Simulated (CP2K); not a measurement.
**CH6ClNSi (SMILES C[SiH](N)Cl) at PM6**

What is the energy difference between two shapes of CH6ClNSi at PM6? 

Program for the calculation: CP2K 2026.2.

2 further runs of the same task are left out: 2 set aside as unsound or not needed.

## 1. The molecule

CH6ClNSi: 10 atoms, total charge 0, spin state singlet. SMILES: `C[SiH](N)Cl`. The coordinates come from a PBE0-D4/def2-TZVP relaxation. This is one conformer, not always the lowest.

Bond lengths: C1–Si2 1.853 Å, Si2–N3 1.706 Å, Si2–Cl4 2.081 Å, C1–H5 1.092 Å, C1–H6 1.092 Å, C1–H7 1.093 Å, Si2–H8 1.480 Å, N3–H9 1.008 Å, N3–H10 1.008 Å. Some angles: C1–Si2–N3 110.0°, C1–Si2–Cl4 106.9°, N3–Si2–Cl4 113.8°, C1–Si2–H8 113.9°, N3–Si2–H8 107.4°, Cl4–Si2–H8 105.0°, Si2–C1–H5 110.6°, Si2–C1–H6 110.4°, Si2–C1–H7 110.6°, Si2–N3–H9 120.0°.

## 2. Energy and gradient at PM6

The input, mol.inp:

```
&GLOBAL
   PROJECT mol
   RUN_TYPE ENERGY_FORCE
   PRINT_LEVEL MEDIUM
&END GLOBAL

&FORCE_EVAL
   METHOD Quickstep
   &DFT
      CHARGE 0
      MULTIPLICITY 1
      ! Quickstep
      &QS
         METHOD PM6
         EPS_DEFAULT 1.0E-10
         &SE
            &COULOMB
               CUTOFF [angstrom] 50
               RC_RANGE [angstrom] 0
            &END COULOMB
            &EXCHANGE
               CUTOFF [angstrom] 50
               RC_RANGE [angstrom] 0
            &END EXCHANGE
         &END SE
      &END QS
      ! cluster boundary conditions
      &POISSON
         PERIODIC NONE
         POISSON_SOLVER ANALYTIC
      &END POISSON
      &SCF
         SCF_GUESS ATOMIC
         EPS_SCF 1.0E-07
         MAX_SCF 80
         ADDED_MOS 8
         &DIAGONALIZATION
            ALGORITHM STANDARD
         &END DIAGONALIZATION
         &MIXING
            METHOD DIRECT_P_MIXING
            ALPHA 0.4
         &END MIXING
      &END SCF
      ! extra output
      &PRINT
         &MOMENTS
            PERIODIC F
            REFERENCE COM
            MAX_MOMENT 1
         &END MOMENTS
         &MO ON
            ENERGIES T
            OCCUPATION_NUMBERS T
            NDIGITS 6
            &EACH
               QS_SCF 0
            &END EACH
            ADD_LAST NUMERIC
         &END MO
         &HIRSHFELD OFF
         &END HIRSHFELD
      &END PRINT
   &END DFT
   ! structure
   &SUBSYS
      &CELL
         ABC [angstrom] 11.6 11.4 11.4
         PERIODIC NONE
      &END CELL
      &COORD
         C     -0.924300     0.960300    -0.429600
         Si    -0.055600    -0.637600    -0.073400
         N      1.200800    -0.379200     1.050800
         Cl     0.594900    -1.392500    -1.900800
         H     -1.720000     0.809500    -1.161600
         H     -1.359500     1.369700     0.485000
         H     -0.226900     1.694300    -0.841400
         H     -0.936500    -1.689500     0.482600
         H      1.847500     0.382600     0.917600
         H      1.662700    -1.168700     1.473800
      &END COORD
      &TOPOLOGY
         &CENTER_COORDINATES
         &END CENTER_COORDINATES
      &END TOPOLOGY
   &END SUBSYS
   &PRINT
      &FORCES ON
      &END FORCES
   &END PRINT
&END FORCE_EVAL
```

The run is started by

```console
$ OMP_NUM_THREADS=1 cp2k.psmp -i mol.inp -o mol.out
```

The program printed:

```text
CP2K| version string:                                       CP2K version 2026.2
[...]
 GLOBAL| Method name                                                        CP2K
[...]
 GLOBAL| Run type                                                   ENERGY_FORCE
[...]
                             - Atoms:                                         10
[...]
                             - Spherical basis functions:                     32
[...]
 Number of electrons:                                                         26
[...]
     1 P_Mix/Diag. 0.40E+00    0.0     0.67451928       -20.3922563004 -2.04E+01
[...]
    19 DIIS/Diag.  0.68E-07    0.0     0.00000008       -26.2319112103 -3.20E-13
  *** SCF run converged in    19 steps ***
  Core-core repulsion energy [eV]:                           1449.49891223176428
  Core Hamiltonian energy [eV]:                             -1143.10514674587694
  Two-electron integral energy [eV]:                        -2040.40074143929155
  Electronic energy [eV]:                                   -2163.30551746552283
  Total energy [eV]:                                         -713.80660523375843
  Atomic reference energy [eV]:                               710.79654902599475
  Heat of formation [kcal/mol]:                               -69.41355065546102
[...]
 SE_DIPOLE| Moment [Debye]         -1.00374736      -1.13496754      -1.73590046
 SE_DIPOLE| Derivative [a.u.]       0.00000000       0.00000000       0.00000000
 ENERGY| Total FORCE_EVAL ( QS ) energy [hartree]            -26.231911210270006
 FORCES| Atomic forces [hartree/bohr]
 FORCES|   Atom     x               y               z               |f|
 FORCES|      1  8.53963742E-03 -9.59627322E-03  1.98936053E-03   1.29989008E-02
 FORCES|      2 -1.80491867E-02 -7.97205024E-03 -1.32398735E-02   2.37617545E-02
 FORCES|      3  7.48980840E-03 -3.48992905E-03 -9.41647321E-03   1.25278411E-02
 FORCES|      4 -2.46673020E-03  4.02193641E-03  1.00954393E-02   1.11435463E-02
 FORCES|      5 -4.76547425E-03 -4.99605798E-04 -3.46380169E-03   5.91246759E-03
 FORCES|      6 -2.71854847E-03  2.65771374E-03  3.59804426E-03   5.23448857E-03
 FORCES|      7  1.00198188E-03  4.60814974E-03 -1.65767131E-03   4.99868842E-03
 FORCES|      8  5.43292204E-03  7.10087496E-03 -2.45284036E-03   9.27121852E-03
 FORCES|      9  2.70780663E-03  3.44816081E-03  7.24856524E-03   8.47134746E-03
 FORCES|     10  2.82778329E-03 -2.78977347E-04  7.29925081E-03   7.83283148E-03
 FORCES| Sum    -4.44089210E-16  2.22044605E-16  4.99600361E-16
 FORCES| Total atomic force                                       7.04357547E-16
[...]
```

Wall time 0.22 s (1 thread of Arm Neoverse V2, shared host).

## 3. The distorted shape

The input, run.inp:

```
&global
   project_name run
   run_type ENERGY_FORCE
   print_level MEDIUM
&end global
&force_eval
   method QS
   &dft
      &qs
         method PM6
         eps_default 1.0E-10
         &se
            &coulomb
               cutoff [angstrom] 50
               rc_range [angstrom] 0
            &end coulomb
            &exchange
               cutoff [angstrom] 50
               rc_range [angstrom] 0
            &end exchange
         &end se
      &end qs
      ! no periodic images
      &poisson
         periodic NONE
         poisson_solver ANALYTIC
      &end poisson
      &scf
         scf_guess ATOMIC
         eps_scf 1.0E-07
         max_scf 80
         added_mos 8
         &diagonalization
            algorithm STANDARD
         &end diagonalization
         &mixing
            method DIRECT_P_MIXING
            alpha 0.4
         &end mixing
      &end scf
      ! extra output
      &print
         &moments
            periodic F
            reference COM
            max_moment 1
         &end moments
         &mo ON
            energies T
            occupation_numbers T
            ndigits 6
            &each
               qs_scf 0
            &end each
            add_last NUMERIC
         &end mo
         &hirshfeld OFF
         &end hirshfeld
      &end print
   &end dft
   &subsys
      &cell
         abc 11.8 11.5 11.3
         periodic NONE
      &end cell
      &coord
         C     -0.989974     1.182870    -0.437368
         Si    -0.036022    -0.584059    -0.052370
         N      1.273200    -0.329488     1.073207
         Cl     0.536588    -1.398856    -1.883769
         H     -1.737261     0.735184    -1.123013
         H     -1.330770     1.215751     0.591396
         H     -0.206237     1.720729    -0.937590
         H     -0.845778    -1.771673     0.533496
         H      2.027878     0.320372     0.932408
         H      1.616780    -1.148439     1.446679
      &end coord
      &topology
         &center_coordinates
         &end center_coordinates
      &end topology
   &end subsys
   ! extra output
   &print
      &forces ON
      &end forces
   &end print
&end force_eval
```

The run is started by

```console
$ OMP_NUM_THREADS=1 cp2k.psmp -i run.inp > run.out 2>&1
```

The program printed:

```text
CP2K| version string:                                       CP2K version 2026.2
[...]
 GLOBAL| Method name                                                        CP2K
[...]
 GLOBAL| Run type                                                   ENERGY_FORCE
[...]
                             - Atoms:                                         10
[...]
                             - Spherical basis functions:                     32
[...]
 Number of electrons:                                                         26
[...]
     1 P_Mix/Diag. 0.40E+00    0.0     0.72387260       -20.4477441660 -2.04E+01
[...]
    19 DIIS/Diag.  0.31E-07    0.0     0.00000007       -26.1919448642 -1.63E-13
  *** SCF run converged in    19 steps ***
  Core-core repulsion energy [eV]:                           1428.29734973390555
  Core Hamiltonian energy [eV]:                             -1140.75634560617186
  Two-electron integral energy [eV]:                        -2000.52013955547977
  Electronic energy [eV]:                                   -2141.01641538391141
  Total energy [eV]:                                         -712.71906565000609
  Atomic reference energy [eV]:                               710.79654902599475
  Heat of formation [kcal/mol]:                               -44.33429007823248
[...]
 SE_DIPOLE| Moment [Debye]         -1.26768498       0.35357695      -1.74866158
 SE_DIPOLE| Derivative [a.u.]       0.00000000       0.00000000       0.00000000
 ENERGY| Total FORCE_EVAL ( QS ) energy [hartree]            -26.191944864218442
 FORCES| Atomic forces [hartree/bohr]
 FORCES|   Atom     x               y               z               |f|
 FORCES|      1  3.40491760E-02 -1.05088514E-01  4.41907201E-03   1.10555282E-01
 FORCES|      2 -2.21708709E-02  1.12120355E-02 -5.83205844E-03   2.55199954E-02
 FORCES|      3 -1.71313584E-02  1.17905167E-02 -3.22357583E-02   3.83620104E-02
 FORCES|      4 -1.58731628E-03  6.68054870E-03  9.15635456E-03   1.14450047E-02
 FORCES|      5 -3.80681254E-03  1.82095098E-02  9.88782357E-04   1.86294326E-02
 FORCES|      6 -5.30139213E-03  2.73510710E-02  2.18810903E-04   2.78609713E-02
 FORCES|      7 -8.45206523E-03  2.02202922E-02  5.73959212E-03   2.26548128E-02
 FORCES|      8  1.06317303E-02  2.67549975E-02 -7.69839272E-03   2.98014904E-02
 FORCES|      9 -2.62382467E-04  6.24800837E-03  4.44308802E-03   7.67121140E-03
 FORCES|     10  1.40312917E-02 -2.33784655E-02  2.08005095E-02   3.42941831E-02
 FORCES| Sum    -1.66533454E-16  2.63677968E-16  0.00000000E+00
 FORCES| Total atomic force                                       3.11864493E-16
[...]
```

It took 0.22 s on 1 thread of Arm Neoverse V2, shared host.

## 4. Outcome

Level: PM6.

| quantity | value |
| --- | --- |
| first shape: total energy | -26.23191 Eh |
| first shape: dipole moment | 2.30 D |
| first shape: HOMO energy | -10.31 eV |
| first shape: LUMO energy | 0.51 eV |
| first shape: HOMO–LUMO gap | 10.82 eV |
| first shape: heat of formation at this unrelaxed shape | -69.4 kcal/mol |
| first shape: largest force on an atom | 1.222 eV/Å |
| distorted shape: total energy | -26.19194 Eh |
| distorted shape: dipole moment | 2.19 D |
| distorted shape: HOMO energy | -9.67 eV |
| distorted shape: LUMO energy | 0.19 eV |
| distorted shape: HOMO–LUMO gap | 9.85 eV |
| distorted shape: heat of formation at this unrelaxed shape | -44.3 kcal/mol |
| distorted shape: largest force on an atom | 5.685 eV/Å |
| energy change with the atoms displaced | 1.088 eV |

In words: With the atoms displaced the energy rises by 1.09 eV (25 kcal/mol). The first shape isn't relaxed at this level, so the change isn't measured from a minimum. The largest force (first shape) is 1.22 eV/Å: the shape isn't a stationary point for this species at this level.
